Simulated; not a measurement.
# Sn2As3: from a guess to a relaxed structure, part 2 of 2

Aim: relax a trial structure of Sn2As3 and see where it ends.

DFT PBE, scalar-relativistic, plane waves, PAW.

### 4 Full relaxation

The end of the coarse run is made exact in the group found at a tolerance of 0.06 Å and reduced to its primitive cell.

Contents of input.yaml:

```yaml
crystal:
  lattice:
    - [5.2375628156, 0.0, 0.0]
    - [0.0, 5.2375628156, 0.0]
    - [0.0, 0.0, 5.2375628156]
  atoms:
    - { symbol: Sn, position: [0.0, 0.0, 0.0] }
    - { symbol: Sn, position: [0.5, 0.5, 0.5] }
    - { symbol: As, position: [0.0, 0.5, 0.5] }
    - { symbol: As, position: [0.5, 0.0, 0.5] }
    - { symbol: As, position: [0.5, 0.5, 0.0] }
basis:
  ecutwfc: 420
kpoints:
  mp_grid: { grid: [8, 8, 8] }
hamiltonian:
  xc: pbe
scf:
  occupations: { method: gaussian, width: 0.1 }
output:
  forces: true
  stress: true
  eigenvalues: true
  write_density: true
  write_potential: true
  elf: true
  volumetric_format: npy
relax:
  adjacent_minimum: "off"
  f_tol: 0.01
  max_steps: 80
  cell: { stress_tol: 0.05 }
```

The run is started by

```
> dft run input.yaml --threads 1 --pin off --max-ram 2560MiB --backend cpu --events-out ev --progress --plain --runs-dir out
```

Standard output, shortened:

```text
Warning: RAYON_NUM_THREADS=1 ignored (pool sized by the plan → 1); use --threads N
[...]
Pseudopotentials: kind: paw
Pseudopotential: Sn, paw, valence charge 14, recommended cutoff 420 eV (normal), Sn.paw
Pseudopotential: As, paw, valence charge 15, recommended cutoff 420 eV (normal), As.paw
Functional definition: PBE
[...]
Crystal: 5 atoms, lattice volume = 143.677 Å³
Basis set: ecut = 420 eV, 2801 PW (Γ), exchange–correlation on 72×72×72 points (8 copies of the dense FFT grid, shifted against one another)
Bands: 44, of which v1, the nominal top of the filled ones, is band 37 counted from 1 (36 counted from 0)
Symmetry: 48 space group operations
Space group: Pm-3m (ITA 221), of the structure as read, at distance tolerance 5.2e-5 Å
k-points: 35 of 512
[...]
SCF iter   1: F=—  HF=-26613.149290 eV  |F-HF|=—  |Δ(HF+E_count)|=         —  Δρ=2.22e-3  dr2=3.00e-2  ethr=1.77e-3  ⟨swp⟩=7.5  Hψ=6242  notcnv=0  defer=1
[...]
       -0.023850       0.000000      -0.000000
        0.000000      -0.023850       0.000000
       -0.000000       0.000000      -0.023850
  P = ⅓ Tr σ = -0.0239 GPa (-0.239 kbar)
--- Band table (eV; the first three rows and the last of 35) ---
[...]
--- Relaxed structure (2 steps of the walk, 2 accepted, 1 SCFs on fresh bases) ---
  F+E_penalty+E_count = -26613.14106132 eV   max|allowed force component| = 5.203e-30 eV/Å   (the final SCF, on the basis selected at the relaxed cell)
  cell:  # Å, volume = 144.5371 Å³
    - [5.247991918328798, -3.4105009431857303e-35, 6.419766481290785e-35]
    - [-3.4105009431857303e-35, 5.247991918328798, -3.2098832406453924e-35]
    - [6.419766481290785e-35, -3.2098832406453924e-35, 5.247991918328798]
  atoms:
    - { symbol: Sn, position: [-6.109430031058846e-36, 2.8727727418772005e-37, -2.0109409193140404e-37] }
    - { symbol: Sn, position: [0.5, 0.5, 0.5] }
    - { symbol: As, position: [1.742815463405501e-36, 0.5, 0.5] }
    - { symbol: As, position: [0.5, -1.005470459657019e-36, 0.5] }
    - { symbol: As, position: [0.5, 0.5, -9.57590913959109e-39] }
```

It took 91 s on 1 thread of Intel Xeon at 2.50GHz (Skylake/Cascade Lake), shared host; peak memory 0.52 GiB.

The steps of the relaxation:

| step | E - E(step 1) (eV/cell) | largest force component (eV/Å) | pressure (GPa) | volume (Å³) |
| --- | --- | --- | --- | --- |
| 1 | 0.0000 | 0.0000 | 0.25 | 143.68 |
| 2 | -0.0004 | 0.0000 | -0.02 | 144.54 |
| 3 | -0.0006 | 0.0000 | -0.02 | 144.54 |

Step 1 is the start. Step 3 repeats the geometry before it on a plane-wave basis chosen anew for that cell, so its energy need not be comparable with the rows above.

|  | before | after | change |
| --- | --- | --- | --- |
| a (Å) | 5.238 | 5.248 | +0.2 % |
| b (Å) | 5.238 | 5.248 | +0.2 % |
| c (Å) | 5.238 | 5.248 | +0.2 % |
| volume (Å³/atom) | 28.74 | 28.91 | +0.6 % |
| shortest distance (Å) | 2.619 | 2.624 | +0.2 % |
| space group (0.01 Å) | Pm-3m | Pm-3m | same |

Forces and stress were held to the start's 48 operations: a distortion of lower symmetry was not tested.

Density in a lattice plane of the grid's cell (edges 5.25 and 5.25 Å, at 0.500 of the third edge), which holds Sn and As.

Ten even steps from '0' (0.02 e/Å³) to '9' (29.52 e/Å³):
```
000000000014641000000000
000000000001110000000000
000000000000000000000000
000000000000000000000000
000000000000000000000000
000000000000000000000000
000000000000000000000000
110000000001110000000001
641000000012321000000014
972000000023432000000027
641000000012321000000014
110000000001110000000001
000000000000000000000000
000000000000000000000000
000000000000000000000000
000000000000000000000000
000000000000000000000000
000000000001110000000000
000000000014641000000000
000000000037973000000000
```
Columns run along the first of these edges and rows up along the second, over one cell in 24 and 20 even steps from the bottom left corner. Atoms in the plane (fractional): Sn at (0.50, 0.50), As at (0.00, 0.50), As at (0.50, 1.00).

ELF in the same plane.

Ten even steps from '0' (0.00) to '9' (0.68):
```
000136899964346999863100
111124799987678999742111
222112478999999987421122
654322246899999864222345
987642234667776643224678
999864334444444443346899
999987544443334444578999
678998644421112444689987
336899744310001344799863
435899744200000244799853
336899744310001344799863
678998644421112444689987
999987544443334444578999
999864334444444443346899
987642234667776643224678
654322246899999864222345
222112478999999987421122
111124799987678999742111
000136899964346999863100
000136999853435899963100
```
Columns run along the first of these edges and rows up along the second, over one cell in 24 and 20 even steps from the bottom left corner. Atoms in the plane (fractional): Sn at (0.50, 0.50), As at (0.00, 0.50), As at (0.50, 1.00).

Both are smooth fields of the valence electrons: close to the nuclei they are not physical.

Maxima of ELF outside the ion cores: 0.69 beside As, off the lines to its neighbours, 1.1 Å from As; 0.68 in the shell around As, 0.9 Å from As.

### 5 Variant: occupations.method cold, occupations.width 0.05

Contents of input.yaml:

```yaml
crystal:
  lattice:
    - [5.2479919183, 0.0, 0.0]
    - [0.0, 5.2479919183, 0.0]
    - [0.0, 0.0, 5.2479919183]
  atoms:
    - { symbol: Sn, position: [0.0, 0.0, 0.0] }
    - { symbol: Sn, position: [0.5, 0.5, 0.5] }
    - { symbol: As, position: [0.0, 0.5, 0.5] }
    - { symbol: As, position: [0.5, 0.0, 0.5] }
    - { symbol: As, position: [0.5, 0.5, 0.0] }
basis:
  ecutwfc: 420
kpoints:
  mp_grid: { grid: [8, 8, 8] }
hamiltonian:
  xc: pbe
scf:
  occupations: { method: cold, width: 0.05 }
output:
  forces: true
  eigenvalues: true
  stress: true
```

The run is started by

```
> dft run input.yaml --threads 1 --pin off --max-ram 2560MiB --backend cpu --events-out ev --progress --plain --runs-dir out
```

Standard output, shortened:

```text
Warning: RAYON_NUM_THREADS=1 ignored (pool sized by the plan → 1); use --threads N
[...]
Pseudopotentials: kind: paw
Pseudopotential: Sn, paw, valence charge 14, recommended cutoff 420 eV (normal), Sn.paw
Pseudopotential: As, paw, valence charge 15, recommended cutoff 420 eV (normal), As.paw
Functional definition: PBE
[...]
Crystal: 5 atoms, lattice volume = 144.537 Å³
Basis set: ecut = 420 eV, 2801 PW (Γ), exchange–correlation on 72×72×72 points (8 copies of the dense FFT grid, shifted against one another)
Bands: 44, of which v1, the nominal top of the filled ones, is band 37 counted from 1 (36 counted from 0)
Symmetry: 48 space group operations
Space group: Pm-3m (ITA 221), of the structure as read, at distance tolerance 5.2e-5 Å
k-points: 35 of 512
[...]
SCF iter   1: F=—  HF=-26613.135668 eV  |F-HF|=—  |Δ(HF+E_count)|=         —  Δρ=2.21e-3  dr2=2.96e-2  ethr=1.77e-3  ⟨swp⟩=7.9  Hψ=6355  notcnv=0  defer=2
[...]
SCF converged after 8 iterations
Stability not checked: this state was not tested for a lower state beside it, because cold or Methfessel-Paxton smearing, or corrected tetrahedra, fill the levels in a way that the test cannot read (fill_not_monotonic; see scf.lower_state_search)
Free energy (F): -26613.127033 eV
[...]
E sigma→0 (E₀):  -26613.127485 eV
Entropy (-TS):   0.001357 eV (0.271 meV/atom)
Fermi energy:    7.633509 eV
[...]
--- Forces (eV/Å), atoms counted from 1 ---
  atom   1  Sn    -0.00000000     0.00000000    -0.00000000
  atom   2  Sn     0.00000000    -0.00000000     0.00000000
  atom   3  As     0.00000000    -0.00000000     0.00000000
  atom   4  As     0.00000000    -0.00000000     0.00000000
  atom   5  As    -0.00000000    -0.00000000    -0.00000000
[...]
--- Stress (GPa, compression-positive) ---
       -0.079767       0.000000      -0.000000
        0.000000      -0.079767       0.000000
       -0.000000      -0.000000      -0.079767
  P = ⅓ Tr σ = -0.0798 GPa (-0.798 kbar)
--- Band table (eV; the first three rows and the last of 35) ---
[...]
```

Run time: 26 s. Hardware: 1 thread of Intel Xeon at 2.50GHz (Skylake/Cascade Lake), shared host; peak memory 0.5 GiB.

| run | ending | energy change | pressure (GPa) | gap (eV) | force (eV/Å) | cycles | time |
| --- | --- | --- | --- | --- | --- | --- | --- |
| step 4 | converged | 0 | 0.0 | 0.00 | 0.00 | - | 91 s |
| variant | converged | +0.1 meV/atom (σ→0) | -0.1 | 0.00 | 0.00 | 8 | 26 s |

Changing the smearing hardly moves the energy: +0.1 meV/atom.

### 6 Results

What follows sums up all 2 parts. Changes of volume or cell count from the first structure of part 1.

```
                              quantity                                                                      value
symmetry at the end (tolerance 0.05 Å)                                                space group Pm-3m (No. 221)
                     conventional cell  a = 5.248 Å, b = 5.248 Å, c = 5.248 Å, α = 90.00°, β = 90.00°, γ = 90.00°
                                volume                                                              28.91 Å³/atom
     energy over the elements, grey Sn                                                              +0.74 eV/atom
                       gap on the mesh                                                               none (metal)
```

The space group Pm-3m (No. 221) is kept, and the volume per atom grows by 9.8 % from the first guess. The formation energy is positive, so the separate elements lie lower. No finished test with a distortion of lower symmetry is shown, so the end may be a saddle point.
